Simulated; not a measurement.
# Mo: one candidate structure

Aim: relax Mo from this start, dhcp type (P6_3/mmc, No. 194), and see where it ends.

Program: an electronic-structure code. Level of theory: DFT PBEsol, scalar-relativistic, plane waves, PAW. These are calculated values, not measurements.

**1. The structure to begin with**

It takes space group P6_3/mmc (No. 194, hexagonal). The conventional cell has a = 2.898 Å, b = 2.898 Å, c = 9.348 Å, α = 90.00°, β = 90.00°, γ = 120.00°. Around Mo (site symmetry -3m) lie 12 Mo at 2.87 to 2.90 Å. Around Mo (site symmetry -6m2) lie 12 Mo at 2.87 to 2.90 Å.

As a file:

```
CELL_PARAMETERS angstrom
2.89846 0.00000 0.00000
-1.44923 2.51014 0.00000
0.00000 0.00000 9.34812
ATOMIC_POSITIONS crystal
Mo 0.00000 0.00000 0.00000
Mo 0.00000 0.00000 0.50000
Mo 0.33333 0.66667 0.75000
Mo 0.66667 0.33333 0.25000
```

**2. A first look at the start**

input.yaml reads:

```yaml
crystal:
  lattice:
    - [2.89846476, 0.0, 0.0]
    - [-1.4492323799, 2.5101441141, 0.0]
    - [0.0, 0.0, 9.3481209292]
  atoms:
    - { symbol: Mo, position: [0.0, 0.0, 0.0] }
    - { symbol: Mo, position: [0.0, 0.0, 0.5] }
    - { symbol: Mo, position: [0.3333333333, 0.6666666667, 0.75] }
    - { symbol: Mo, position: [0.6666666667, 0.3333333333, 0.25] }
basis:
  ecutwfc: 420
kpoints:
  mp_grid: { grid: [9, 9, 2] }
hamiltonian:
  xc: pbesol
scf:
  occupations: { method: gaussian, width: 0.1 }
  lower_state_search: "off"
output:
  forces: true
  stress: true
  eigenvalues: true
```

The log of the run, cut to the lines that bear on the results:

```text
Warning: RAYON_NUM_THREADS=1 ignored (pool sized by the plan → 1); use --threads N
[...]
Pseudopotentials: kind: paw
Pseudopotential: Mo, paw, valence charge 14, recommended cutoff 420 eV (normal), Mo.paw
Functional definition: PBEsol
[...]
Crystal: 4 atoms, lattice volume = 68.013 Å³
Basis set: ecut = 420 eV, 1315 PW (Γ), exchange–correlation on 40×40×128 points (8 copies of the dense FFT grid, shifted against one another)
Bands: 34, of which v1, the nominal top of the filled ones, is band 28 counted from 1 (27 counted from 0)
Symmetry: 24 space group operations
Space group: P63/mmc (ITA 194), of the structure as read, at distance tolerance 4.1e-5 Å
k-points: 24 of 162
[...]
SCF iter   1: F=—  HF=-19587.693203 eV  |F-HF|=—  |Δ(HF+E_count)|=         —  Δρ=7.43e-3  dr2=6.62e-2  ethr=1.77e-3  ⟨swp⟩=4.8  Hψ=2815  notcnv=0
[...]
SCF iter   6: F=-19587.688318 eV  HF=-19587.688318 eV  |F-HF|=2.15e-9  |Δ(HF+E_count)|=   7.44e-8  Δρ=4.16e-6  dr2=7.72e-9  ethr=1.79e-10  ⟨swp⟩=5.9  Hψ=2953  notcnv=0
[...]
SCF converged after 6 iterations
Free energy (F): -19587.688318 eV
[...]
E sigma→0 (E₀):  -19587.675286 eV
Entropy (-TS):   -0.026064 eV (-6.516 meV/atom)
Fermi energy:    18.640830 eV
[...]
--- Forces (eV/Å), atoms counted from 1 ---
  atom   1  Mo     0.00000000     0.00000000     0.00000000
  atom   2  Mo     0.00000000     0.00000000     0.00000000
  atom   3  Mo    -0.00000000     0.00000000     0.00000000
  atom   4  Mo     0.00000000    -0.00000000     0.00000000
[...]
--- Stress (GPa, compression-positive) ---
      -20.944485       0.000000       0.000000
        0.000000     -20.944485       0.000000
        0.000000       0.000000     -17.896619
  P = ⅓ Tr σ = -19.9285 GPa (-199.285 kbar)
--- Band table (eV; the first three rows and the last of 24) ---
[...]
```

Wall time 1.3 s (1 thread of an x86-64 CPU, shared host); peak memory 0.51 GiB.

The probe gives pressure -19.9 GPa, largest force 0.00 eV/Å, gap on this mesh none (metal). With stress or forces this large, a rough relaxation on a coarse mesh goes ahead of the careful one.

**3. Rough relaxation on the coarse mesh**

Changes to input.yaml since step 2:

```diff
@@ -13,3 +13,3 @@
 kpoints:
-  mp_grid: { grid: [9, 9, 2] }
+  mp_grid: { grid: [6, 6, 2] }
 hamiltonian:
@@ -23 +23,6 @@
   eigenvalues: true
+relax:
+  adjacent_minimum: "off"
+  f_tol: 0.04
+  max_steps: 70
+  cell: { stress_tol: 0.4 }
```

The log of the run:

```text
Warning: RAYON_NUM_THREADS=1 ignored (pool sized by the plan → 1); use --threads N
Engine: dft, x86_64-unknown-linux-gnu
[... 3 set-up lines as earlier in the session ...]
  exchange = pbesol_x
  correlation = pbesol_c
Crystal: 4 atoms, lattice volume = 68.013 Å³
Basis set: ecut = 420 eV, 1315 PW (Γ), exchange–correlation on 40×40×128 points (8 copies of the dense FFT grid, shifted against one another)
Bands: 34, of which v1, the nominal top of the filled ones, is band 28 counted from 1 (27 counted from 0)
[... 2 set-up lines as earlier in the session ...]
k-points: 14 of 72
Non-local potential: Mo, projectors of the file, l = 0: 3, l = 1: 2, l = 2: 2, l = 3: 1
PAW form: soft (Blöchl's): semilocal exchange-correlation on the pseudo side does not see the compensation charge
PAW frozen core: Mo, regenerated for the run's functional, and the local potential with it (the file was generated under x = pbe(κ = 0.804, μ = 0.2195149727645171), c = pbe(β = 0.06672455060314922))
PAW one-centre angular grid: Mo, 590 points (default); XC on 64 Gauss nodes
Initial density: superposition of atomic densities (neutral atoms: chi_scale 0, normalization atom), corrected by the library's trained network
Initial wavefunctions: pseudopotential atomic-orbital guess
Functional: x = pbesol(κ = 0.804, μ = 0.12345679012345678), c = pbesol(β = 0.046)
SCF iter   1: F=—  HF=-19587.693511 eV  |F-HF|=—  |Δ(HF+E_count)|=         —  Δρ=9.21e-3  dr2=1.00e-1  ethr=1.77e-3  ⟨swp⟩=4.8  Hψ=1767  notcnv=0
preconditioner: auto → Resta (q_TF=auto, 2.641 Å⁻¹)  ε∞=37.3  [insulator: Δε(μ)=0.168 eV  Ē_g=3.662 eV  σ=0.100 eV  W_gap=0.75  n_scr=24 (ndim 8)  ℏωp=22.1 eV  f_vac=0.000  D(μ)=2.54/eV (n_scr^D=24)  ε∞_Penn≈37.3]
SCF iter   2: F=—  HF=-19587.686219 eV  |F-HF|=—  |Δ(HF+E_count)|=   7.29e-3  Δρ=4.63e-3  dr2=1.91e-2  ethr=1.79e-4  ⟨swp⟩=1.0  Hψ=588  notcnv=0
SCF iter   3: F=—  HF=-19587.684127 eV  |F-HF|=—  |Δ(HF+E_count)|=   2.09e-3  Δρ=7.64e-4  dr2=3.04e-4  ethr=3.41e-5  ⟨swp⟩=1.6  Hψ=501  notcnv=0
SCF iter   4: F=—  HF=-19587.684052 eV  |F-HF|=—  |Δ(HF+E_count)|=   7.44e-5  Δρ=1.12e-4  dr2=7.30e-6  ethr=5.43e-7  ⟨swp⟩=2.1  Hψ=592  notcnv=0
SCF iter   5: F=—  HF=-19587.684085 eV  |F-HF|=—  |Δ(HF+E_count)|=   3.29e-5  Δρ=2.21e-5  dr2=2.84e-7  ethr=1.30e-8  ⟨swp⟩=2.0  Hψ=630  notcnv=0
SCF iter   6: F=-19587.684085 eV  HF=-19587.684085 eV  |F-HF|=3.94e-9  |Δ(HF+E_count)|=   4.69e-8  Δρ=4.25e-6  dr2=9.56e-9  ethr=1.79e-10  ⟨swp⟩=5.9  Hψ=1703  notcnv=0
SCF 1 converged in 6 iterations: F = -19587.684085 eV  dr2 = 9.56e-9
relax step   1: F+E_penalty+E_count = -19587.68408505 eV  Δ(F+E_penalty+E_count) = +0.000e0 eV  max|allowed force component| = 6.245e-17 eV/Å  Δτ_max = 0.0000 Å  P = -20.369 GPa  Ω = 68.013 Å³  (6 SCF iters, dr2 threshold 1.00e-7 eV, accepted)
Crystal: 4 atoms, lattice volume = 58.592 Å³
Basis set: ecut = 420 eV, 1151 PW (Γ), exchange–correlation on 40×40×128 points (8 copies of the dense FFT grid, shifted against one another)
Initial density: handed on by an earlier stage of this run
Initial wavefunctions: those handed on with the density
iter 1 solved again at ethr=3.50e-5 eV; its pass at ethr=3.10e-3 eV (dr2=1.96e-2 eV) is discarded
SCF iter   1: F=—  HF=-19587.960272 eV  |F-HF|=—  |Δ(HF+E_count)|=         —  Δρ=7.66e-3  dr2=1.96e-2  ethr=3.50e-5  ⟨swp⟩=1.1  Hψ=2712  notcnv=0
preconditioner: auto → none  [insulator: Δε(μ)=0.263 eV  Ē_g=4.370 eV  σ=0.100 eV  W_gap=0.90  n_scr=12 (ndim 8)  ℏωp=23.8 eV  f_vac=0.000  D(μ)=1.15/eV (n_scr^D=4)  ε∞_Penn≈30.6]
SCF iter   2: F=—  HF=-19587.963866 eV  |F-HF|=—  |Δ(HF+E_count)|=   3.59e-3  Δρ=3.67e-3  dr2=2.66e-3  ethr=3.50e-5  ⟨swp⟩=1.3  Hψ=483  notcnv=0
SCF iter   3: F=—  HF=-19587.965546 eV  |F-HF|=—  |Δ(HF+E_count)|=   1.68e-3  Δρ=5.72e-4  dr2=2.79e-4  ethr=4.76e-6  ⟨swp⟩=1.0  Hψ=476  notcnv=0
SCF iter   4: F=—  HF=-19587.965545 eV  |F-HF|=—  |Δ(HF+E_count)|=   8.06e-7  Δρ=8.52e-5  dr2=3.25e-6  ethr=4.99e-7  ⟨swp⟩=2.0  Hψ=636  notcnv=0
iter 5 did not close the SCF: its close was put off for the readings that it lacked (scf_convergence_deferred on its scf_iter line)
SCF iter   5: F=-19587.965545 eV  HF=-19587.965545 eV  |F-HF|=2.19e-8  |Δ(HF+E_count)|=   1.45e-7  Δρ=2.95e-5  dr2=9.96e-8  ethr=5.80e-9  ⟨swp⟩=2.8  Hψ=903  notcnv=0
SCF iter   6: F=-19587.965545 eV  HF=-19587.965545 eV  |F-HF|=4.66e-10  |Δ(HF+E_count)|=   3.30e-8  Δρ=2.62e-6  dr2=7.47e-10  ethr=1.78e-10  ⟨swp⟩=2.3  Hψ=1490  notcnv=0
SCF 2 converged in 6 iterations: F = -19587.965545 eV  dr2 = 7.47e-10
relax step   2: F+E_penalty+E_count = -19587.96554473 eV  Δ(F+E_penalty+E_count) = -2.815e-1 eV  max|allowed force component| = 6.014e-17 eV/Å  Δτ_max = 0.0000 Å  P = +15.544 GPa  Ω = 58.592 Å³  energy of the carried Pulay correction = +1.326e-3 eV  (6 SCF iters, dr2 threshold 4.00e-7 eV, accepted)
Crystal: 4 atoms, lattice volume = 62.328 Å³
Basis set: ecut = 420 eV, 1231 PW (Γ), exchange–correlation on 40×40×128 points (8 copies of the dense FFT grid, shifted against one another)
iter 1 solved again at ethr=7.18e-6 eV; its pass at ethr=3.10e-3 eV (dr2=4.02e-3 eV) is discarded
SCF iter   1: F=—  HF=-19588.109162 eV  |F-HF|=—  |Δ(HF+E_count)|=         —  Δρ=3.17e-3  dr2=3.85e-3  ethr=7.18e-6  ⟨swp⟩=1.8  Hψ=2675  notcnv=0
preconditioner: auto → Resta (q_TF=auto, 2.680 Å⁻¹)  ε∞=33.1  [insulator: Δε(μ)=0.200 eV  Ē_g=4.065 eV  σ=0.100 eV  W_gap=0.82  n_scr=24 (ndim 8)  ℏωp=23.0 eV  f_vac=0.000  D(μ)=1.77/eV (n_scr^D=6)  ε∞_Penn≈33.1]
SCF iter   2: F=—  HF=-19588.110067 eV  |F-HF|=—  |Δ(HF+E_count)|=   9.05e-4  Δρ=1.81e-3  dr2=1.03e-3  ethr=6.88e-6  ⟨swp⟩=1.0  Hψ=476  notcnv=0
SCF iter   3: F=—  HF=-19588.110402 eV  |F-HF|=—  |Δ(HF+E_count)|=   3.36e-4  Δρ=2.21e-4  dr2=1.63e-5  ethr=1.83e-6  ⟨swp⟩=1.3  Hψ=482  notcnv=0
SCF iter   4: F=—  HF=-19588.110412 eV  |F-HF|=—  |Δ(HF+E_count)|=   9.96e-6  Δρ=3.39e-5  dr2=5.61e-7  ethr=2.91e-8  ⟨swp⟩=2.0  Hψ=680  notcnv=0
iter 5 did not close the SCF: its close was put off for the readings that it lacked (scf_convergence_deferred on its scf_iter line)
SCF iter   5: F=-19588.110412 eV  HF=-19588.110412 eV  |F-HF|=7.60e-10  |Δ(HF+E_count)|=   1.02e-7  Δρ=5.06e-6  dr2=9.68e-9  ethr=1.00e-9  ⟨swp⟩=2.4  Hψ=753  notcnv=0
SCF iter   6: F=-19588.110412 eV  HF=-19588.110412 eV  |F-HF|=3.20e-10  |Δ(HF+E_count)|=  3.20e-10  Δρ=1.40e-6  dr2=9.13e-10  ethr=1.73e-11  ⟨swp⟩=1.6  Hψ=1504  notcnv=0
SCF 3 converged in 6 iterations: F = -19588.110412 eV  dr2 = 9.13e-10
relax step   3: F+E_penalty+E_count = -19588.11041226 eV  Δ(F+E_penalty+E_count) = -1.449e-1 eV  max|allowed force component| = 2.776e-17 eV/Å  Δτ_max = 0.0000 Å  P = -2.154 GPa  Ω = 62.328 Å³  energy of the carried Pulay correction = +7.773e-4 eV  (6 SCF iters, dr2 threshold 4.00e-7 eV, accepted)
Crystal: 4 atoms, lattice volume = 61.806 Å³
Basis set: ecut = 420 eV, 1207 PW (Γ), exchange–correlation on 40×40×128 points (8 copies of the dense FFT grid, shifted against one another)
iter 1 solved again at ethr=1.62e-7 eV; its pass at ethr=3.10e-3 eV (dr2=9.10e-5 eV) is discarded
SCF iter   1: F=—  HF=-19588.114014 eV  |F-HF|=—  |Δ(HF+E_count)|=         —  Δρ=4.41e-4  dr2=7.42e-5  ethr=1.62e-7  ⟨swp⟩=3.2  Hψ=2668  notcnv=0
preconditioner: auto → Resta (q_TF=auto, 2.684 Å⁻¹)  ε∞=32.8  [insulator: Δε(μ)=0.211 eV  Ē_g=4.106 eV  σ=0.100 eV  W_gap=0.84  n_scr=24 (ndim 8)  ℏωp=23.1 eV  f_vac=0.000  D(μ)=1.60/eV (n_scr^D=6)  ε∞_Penn≈32.8]
SCF iter   2: F=—  HF=-19588.114034 eV  |F-HF|=—  |Δ(HF+E_count)|=   1.91e-5  Δρ=2.57e-4  dr2=2.16e-5  ethr=1.32e-7  ⟨swp⟩=1.0  Hψ=476  notcnv=0
iter 3 did not close the SCF: its close was put off for the readings that it lacked (scf_convergence_deferred on its scf_iter line)
SCF iter   3: F=-19588.114038 eV  HF=-19588.114038 eV  |F-HF|=7.18e-8  |Δ(HF+E_count)|=   4.90e-6  Δρ=2.77e-5  dr2=3.11e-7  ethr=3.85e-8  ⟨swp⟩=1.4  Hψ=492  notcnv=0
iter 4 did not close the SCF: its close was put off for the readings that it lacked (scf_convergence_deferred on its scf_iter line)
SCF iter   4: F=-19588.114038 eV  HF=-19588.114038 eV  |F-HF|=2.06e-9  |Δ(HF+E_count)|=   1.64e-8  Δρ=3.94e-6  dr2=6.17e-9  ethr=5.55e-10  ⟨swp⟩=3.0  Hψ=867  notcnv=0
iter 5 did not close the SCF: its close was put off for the readings that it lacked (scf_convergence_deferred on its scf_iter line)
SCF iter   5: F=-19588.114038 eV  HF=-19588.114038 eV  |F-HF|=1.42e-10  |Δ(HF+E_count)|=  7.53e-10  Δρ=7.55e-7  dr2=2.80e-10  ethr=1.10e-11  ⟨swp⟩=2.1  Hψ=873  notcnv=0
SCF iter   6: F=-19588.114038 eV  HF=-19588.114038 eV  |F-HF|=3.64e-12  |Δ(HF+E_count)|=  4.00e-11  Δρ=1.88e-7  dr2=1.46e-11  ethr=1.00e-12  ⟨swp⟩=1.6  Hψ=1389  notcnv=0
SCF 4 converged in 6 iterations: F = -19588.114038 eV  dr2 = 1.46e-11
relax step   4: F+E_penalty+E_count = -19588.11403842 eV  Δ(F+E_penalty+E_count) = -3.626e-3 eV  max|allowed force component| = 3.759e-17 eV/Å  Δτ_max = 0.0000 Å  P = +0.001 GPa  Ω = 61.806 Å³  energy of the carried Pulay correction = +8.520e-4 eV  (6 SCF iters, dr2 threshold 4.00e-7 eV, accepted)
Initial wavefunctions: pseudopotential atomic-orbital guess (no wavefunctions were taken with the density)
iter 1 solved again at ethr=5.46e-9 eV; its pass at ethr=3.10e-3 eV (dr2=3.06e-6 eV) is discarded
SCF iter   1: F=—  HF=-19588.113114 eV  |F-HF|=—  |Δ(HF+E_count)|=         —  Δρ=1.49e-4  dr2=1.76e-6  ethr=5.46e-9  ⟨swp⟩=3.6  Hψ=3237  notcnv=0
preconditioner: auto → Resta (q_TF=auto, 2.684 Å⁻¹)  ε∞=32.8  [insulator: Δε(μ)=0.211 eV  Ē_g=4.105 eV  σ=0.100 eV  W_gap=0.84  n_scr=24 (ndim 8)  ℏωp=23.1 eV  f_vac=0.000  D(μ)=1.61/eV (n_scr^D=6)  ε∞_Penn≈32.8]
SCF iter   2: F=—  HF=-19588.113122 eV  |F-HF|=—  |Δ(HF+E_count)|=   7.12e-6  Δρ=7.82e-5  dr2=4.65e-7  ethr=3.15e-9  ⟨swp⟩=1.0  Hψ=476  notcnv=0
iter 3 did not close the SCF: its close was put off for the readings that it lacked (scf_convergence_deferred on its scf_iter line)
SCF iter   3: F=-19588.113122 eV  HF=-19588.113122 eV  |F-HF|=5.75e-10  |Δ(HF+E_count)|=   2.01e-7  Δρ=2.62e-6  dr2=1.05e-9  ethr=8.31e-10  ⟨swp⟩=3.0  Hψ=871  notcnv=0
iter 4 did not close the SCF: its close was put off for the readings that it lacked (scf_convergence_deferred on its scf_iter line)
SCF iter   4: F=-19588.113122 eV  HF=-19588.113122 eV  |F-HF|=7.28e-12  |Δ(HF+E_count)|=  3.13e-10  Δρ=5.12e-7  dr2=5.70e-11  ethr=1.87e-12  ⟨swp⟩=2.8  Hψ=754  notcnv=0
iter 5 did not close the SCF: its close was put off for the readings that it lacked (scf_convergence_deferred on its scf_iter line)
SCF iter   5: F=-19588.113122 eV  HF=-19588.113122 eV  |F-HF|=0.00e0  |Δ(HF+E_count)|=  3.64e-12  Δρ=4.41e-8  dr2=1.01e-12  ethr=1.00e-12  ⟨swp⟩=1.0  Hψ=476  notcnv=0
iter 6 did not close the SCF: its close was put off for the readings that it lacked (scf_convergence_deferred on its scf_iter line)
SCF iter   6: F=-19588.113122 eV  HF=-19588.113122 eV  |F-HF|=7.28e-12  |Δ(HF+E_count)|=  3.64e-12  Δρ=6.88e-9  dr2=1.99e-14  ethr=1.00e-12  ⟨swp⟩=1.0  Hψ=476  notcnv=0
SCF iter   7: F=-19588.113122 eV  HF=-19588.113122 eV  |F-HF|=3.64e-12  |Δ(HF+E_count)|=    0.00e0  Δρ=1.67e-9  dr2=1.53e-15  ethr=1.00e-12  ⟨swp⟩=1.0  Hψ=1008  notcnv=0
SCF 5 converged in 7 iterations: F = -19588.113122 eV  dr2 = 1.53e-15
relax step   5: F+E_penalty+E_count = -19588.11312171 eV  Δ(F+E_penalty+E_count) = +9.167e-4 eV  max|allowed force component| = 6.418e-17 eV/Å  Δτ_max = 0.0000 Å  P = +0.005 GPa  Ω = 61.806 Å³  stress off target by 9.08e-2 GPa  SCF on the basis re-selected at this cell (its energy is not comparable with the rows above)  (7 SCF iters)
basis re-selected at this cell: Δ(F+E_penalty+E_count) = +9.167e-4 eV, ΔP = +0.004 GPa vs the last step (what re-selecting the basis moved, of the pressure what is left beyond the Pulay correction that the steps carried, after the strain that the cell walked since its last selection, with what the two solves' SCF thresholds leave and, on support functions, any second-order correction that the steps lacked; it is no measure of the basis error at this ecutwfc). This SCF's stress stands 9.08e-2 GPa from its target on what of the cell is left free (relax.cell.stress_tol is 4.00e-1 GPa) and its largest allowed force component is 6.42e-17 eV/Å (relax.f_tol is 4.00e-2 eV/Å): within both
SCF converged after 7 iterations
Free energy (F): -19588.113122 eV
Harris-Foulkes:  -19588.113122 eV  (|F-HF|=3.64e-12)
Internal energy: -19588.105063 eV  (E = F + TS)
E sigma→0 (E₀):  -19588.109092 eV
Entropy (-TS):   -0.008059 eV (-2.015 meV/atom)
Fermi energy:    20.795452 eV
--- Per-component energies (eV) ---
  E_band       = -201.403643
  E_kinetic    = 1769.109595
  E_local      = -3120.259596  (includes V_loc(G=0)·N_el)
  E_nonlocal   = 581.683458
  E_hartree    = 1032.553911
  E_xc         = -730.274342
  E_vxc        = -914.799232  (∫ρ·V_xc dr)
  E_paw        = -12576.402313  (= ΣΔE_a)
  E_vpaw       = -582.245835  (= ΣTr[D̂ρ^β])
  E_aug_tail   = 0.000145  (compensation charges beyond the density's cutoff)
  E_ewald      = -6545.353119
  E_core_change = 0.837197  (= ΣΔE_core)
  E_smearing   = -0.008059  (= −TS)
  E_closure    = 0.000000  (closes the sum)
  Σ components = -19588.113122   (vs F -19588.113122, Δ=0.00e0)
--- Forces (eV/Å), atoms counted from 1 ---
  atom   1  Mo     0.00000000    -0.00000000     0.00000000
  atom   2  Mo     0.00000000    -0.00000000    -0.00000000
  atom   3  Mo     0.00000000     0.00000000     0.00000000
  atom   4  Mo    -0.00000000    -0.00000000     0.00000000
  max |Σ_I F_I| component: 9.25e-18 eV/Å
--- Stress (GPa, compression-positive) ---
        0.052443       0.000000       0.000000
        0.000000       0.052443       0.000000
        0.000000       0.000000      -0.090812
  P = ⅓ Tr σ = 0.0047 GPa (0.047 kbar)
--- Band table (eV; the first three rows and the last of 14) ---
  k-point 0: bands = ["-39.7593", "-39.6467", "-39.5945", "-39.4784", "-14.5052", "-13.7914", "-13.7556", "-13.2638", "-13.2638", "-13.1877", "-13.1877", "-13.1296", "-13.1296", "-13.0516", "-13.0516", "-12.9890", "13.9508", "15.8462", "15.8944", "16.0009", "19.5545", "19.6103", "19.8191", "19.8191", "19.9296", "19.9296", "20.1892", "20.4308", "20.4308", "20.6371", "20.6371", "22.1816", "22.1816", "22.6478"]
  k-point 1: bands = ["-39.7207", "-39.7207", "-39.5187", "-39.5187", "-14.2958", "-14.2958", "-13.2360", "-13.2360", "-13.2360", "-13.2360", "-13.2249", "-13.2249", "-13.0804", "-13.0804", "-13.0804", "-13.0804", "14.5942", "14.5942", "16.1353", "16.1353", "19.8044", "19.8044", "20.0187", "20.0187", "20.0187", "20.0187", "20.2991", "20.2991", "20.2991", "20.2991", "21.2138", "21.2138", "22.6489", "22.6489"]
  k-point 2: bands = ["-39.7027", "-39.6053", "-39.5531", "-39.4531", "-14.3811", "-13.8532", "-13.8435", "-13.5309", "-13.3858", "-13.3512", "-13.3044", "-13.2989", "-13.2523", "-13.1944", "-13.0928", "-13.0395", "14.9169", "16.5795", "16.6869", "16.8432", "18.4770", "18.8522", "19.1243", "19.1834", "19.5735", "20.4719", "20.4862", "20.5891", "20.6082", "21.1890", "21.3111", "21.4412", "21.4766", "21.5864"]
  k-point 13: bands = ["-39.4581", "-39.4581", "-39.4059", "-39.4059", "-14.1741", "-14.1741", "-14.1232", "-14.1232", "-13.8934", "-13.8934", "-13.8738", "-13.8738", "-13.3836", "-13.3836", "-13.3779", "-13.3779", "17.0525", "17.0525", "17.9027", "17.9027", "18.2746", "18.2746", "18.3331", "18.3331", "19.7096", "19.7096", "19.7409", "19.7409", "21.5794", "21.5794", "22.6182", "22.6182", "24.4147", "24.4147"]
--- Relaxed structure (4 steps of the walk, 4 accepted, 1 SCFs on fresh bases) ---
  F+E_penalty+E_count = -19588.11312171 eV   max|allowed force component| = 6.418e-17 eV/Å   (the final SCF, on the basis selected at the relaxed cell)
  cell:  # Å, volume = 61.8062 Å³
    - [2.808090555335409, -5.5934826898045216e-11, 0.0]
    - [-1.4040452776192636, 2.431877757075584, 0.0]
    - [0.0, 0.0, 9.050643841415546]
  atoms:
    - { symbol: Mo, position: [4.88626753276732e-34, -6.293919125124313e-36, 0.0] }
    - { symbol: Mo, position: [3.181555924397819e-34, -8.421863224592059e-35, 0.49999999999999994] }
    - { symbol: Mo, position: [0.3333333333333333, 0.6666666666666667, 0.75] }
    - { symbol: Mo, position: [0.6666666666666667, 0.3333333333333333, 0.24999999999999997] }
```

Run time: 4.6 s. Hardware: 1 thread of an x86-64 CPU, shared host; peak memory 0.51 GiB.

Relaxation path:

```csv
step,E - E(step 1) (eV/cell),largest force component (eV/Å),pressure (GPa),volume (Å³)
1,0.0000,0.0000,-20.37,68.01
2,-0.2815,0.0000,15.54,58.59
3,-0.4263,0.0000,-2.15,62.33
4,-0.4300,0.0000,0.00,61.81
5,-0.4290,0.0000,0.00,61.81
```

Step 1 is the start. Step 5 repeats the geometry before it on a plane-wave basis chosen anew for that cell, so its energy need not be comparable with the rows above.

|  | before | after | change |
| --- | --- | --- | --- |
| a (Å) | 2.898 | 2.808 | -3.1 % |
| b (Å) | 2.898 | 2.808 | -3.1 % |
| c (Å) | 9.348 | 9.051 | -3.2 % |
| volume (Å³/atom) | 17.00 | 15.45 | -9.1 % |
| shortest distance (Å) | 2.874 | 2.784 | -3.2 % |
| space group (0.01 Å) | P6_3/mmc | P6_3/mmc | same |

Forces and stress were held to the start's 24 operations: a distortion of lower symmetry was not tested.

(Part 1 of 2 ends here.)
